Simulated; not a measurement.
**HSr (charge +1): ladder of basis sets in Python**

How does the energy of HSr (charge +1) converge with the basis? A script is to give a ladder of basis sets; the system is HSr (charge +1).

Computed with an electronic-structure code through its Python package. The levels of theory stand in the script.

## 1. The system

Bond lengths: Sr1–H2 2.130 Å.

The script holds or builds the structure itself.

## 2. The script

Input file hsr.py:

```python
import warnings

import dft

warnings.simplefilter('ignore', dft.DeckWarning)

geometry_ang = [
    ('Sr', [0.0, 0.0, 0.0]),
    ('H', [0.0, 0.0, 2.13]),
]
hsr = dft.Crystal.molecule()
for symbol, xyz in geometry_ang:
    hsr = hsr.atom(symbol, xyz)

job = hsr.calculation().functional('pbe0').charge(1)

energies = {}
for basis in ['def2-SVP', 'def2-SVPD', 'def2-TZVP', 'def2-TZVPP']:
    report = job.basis(gaussian=basis).run().report
    size = report['n_frozen'] + report['n_occupied'][0] + report['n_virtual'][0]
    energies[basis] = (report['reference_energy_ev'] / 27.211386246, report['free_energy_ev'] / 27.211386246)
    print(f'{basis:14s} {size:4d} orbitals  reference {energies[basis][0]:14.6f} Ha  total {energies[basis][1]:14.6f} Ha')

last = energies['def2-TZVPP'][1]
for basis, (_, total) in energies.items():
    print(f'{basis:14s} lies {27.211386 * (total - last):9.4f} eV above def2-TZVPP')
```

## 3. The calls as engine input

The engine receives this input (first run):

```yaml
crystal:
  periodic: [false, false, false]
  atoms:
    - { symbol: Sr, position_ang: [0.0, 0.0, 0.0] }
    - { symbol: H, position_ang: [0.0, 0.0, 2.13] }
basis:
  gaussian:
    orbitals: def2-SVP
hamiltonian:
  xc: pbe0
total_charge: 1.0
```

## 4. Running it

Run with:

```sh
python hsr.py
```

Log:

```text
def2-SVP         28 orbitals  reference     -31.036673 Ha  total     -31.036673 Ha
def2-SVPD        34 orbitals  reference     -31.036920 Ha  total     -31.036920 Ha
def2-TZVP        39 orbitals  reference     -31.048287 Ha  total     -31.048287 Ha
def2-TZVPP       54 orbitals  reference     -31.049433 Ha  total     -31.049433 Ha
def2-SVP       lies    0.3472 eV above def2-TZVPP
def2-SVPD      lies    0.3405 eV above def2-TZVPP
def2-TZVP      lies    0.0312 eV above def2-TZVPP
def2-TZVPP     lies    0.0000 eV above def2-TZVPP
```

Wall time 3.5 s (1 thread of Intel Xeon Platinum 8259CL at 2.50GHz (Skylake/Cascade Lake), shared host); peak memory 0.15 GiB.

## 5. Inputs of later runs

The engine's inputs for the other runs:

Run 2, against run 1:

```diff
@@ -8 +8 @@
-    orbitals: def2-SVP
+    orbitals: def2-SVPD
```

Run 3, against run 1:

```diff
@@ -8 +8 @@
-    orbitals: def2-SVP
+    orbitals: def2-TZVP
```

Run 4, against run 1:

```diff
@@ -8 +8 @@
-    orbitals: def2-SVP
+    orbitals: def2-TZVPP
```

## 6. What each run gave

From the records of these 4 runs:

```csv
run,basis,energy (eV),SCF cycles,CPU time (s)
1,def2-SVP,-844.5509,15,0.89
2,def2-SVPD,-844.5576,13,0.62
3,def2-TZVP,-844.8669,13,0.63
4,def2-TZVPP,-844.8981,13,0.66
```

## 7. Results

```
                           quantity                      value
                      runs compared                          4
change of the total from set to set  -0.007, -0.309, -0.031 eV
```

Against def2-SVP: def2-SVPD -0.2 mHa, def2-TZVP -11.6 mHa and def2-TZVPP -12.8 mHa. What to keep in mind:
- The drop along the ladder measures the basis error, and is no property of the molecule.
- The geometry is a force-field or estimated start, not a minimum of this method, and the last set is no limit. Much of the fall in a total is atomic energy, which cancels in bond and reaction energies.
- def2 sets replace the cores of elements past krypton by effective core potentials.
